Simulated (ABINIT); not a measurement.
# NaB3: single point with LDA

The system is NaB3.

```
Na B
1.0
     3.31976    0.00000    0.00000
    -1.65988    2.87500    0.00000
     0.00000    0.00000    4.36925
Na B
1 3
Direct
  0.00000 0.00000 0.85909
  0.79956 0.20044 0.46547
  0.79956 0.59913 0.46547
  0.40087 0.20044 0.46547
```

The cell was built by a generator and needn't be a form met in nature.

```yaml
Program: ABINIT 10.8.3 (patched build)
Task: single point
Functional: LDA
Potentials_or_basis: PseudoDojo NC SR LDA v0.4.1 standard
Cutoff: 1197 eV
k_mesh: 7 × 7 × 4
Occupations: fermi-dirac, width 0.05 eV
Spin: no spin polarisation
```

```json
{
 "Pressure": "57.5 GPa",
 "Largest force": "17.587 eV/Å",
 "Band gap on the k mesh": "none (metal or under the smearing width)",
 "Valence electrons inside the program's atomic spheres": "Na 8.07; B 3.41"
}
```

Forces in eV/Å, atoms in the order of the input:
```
Na    0.000   0.000   5.144
B    15.158  -8.751  -1.715
B     0.000  17.503  -1.715
B   -15.158  -8.751  -1.715
```

Stress tensor (GPa, compression positive):
```
72.49  0.00  0.00
 0.00 72.49  0.00
 0.00  0.00 27.57
```

Levels at points of the mesh, in eV from the Fermi level:
```
           k point  band 6  band 7  band 8  band 9  band 10  band 11  band 12  band 13
(0.00, 0.00, 0.00)   -7.61   -6.07   -1.98   -1.98    -0.27     3.89     3.89     7.37
(0.00, 0.00, 0.50)   -7.44   -7.38   -1.93   -1.93     2.96     3.92     3.92     6.93
```

It took 47 s on 1 thread of Arm Neoverse V1, on a shared host, peak memory 0.08 GiB.

Caveat: the pressure on the cell as given is tens of GPa; forces of over 1 eV/Å show positions far from the minimum, so gaps and moduli don't describe the material at rest.
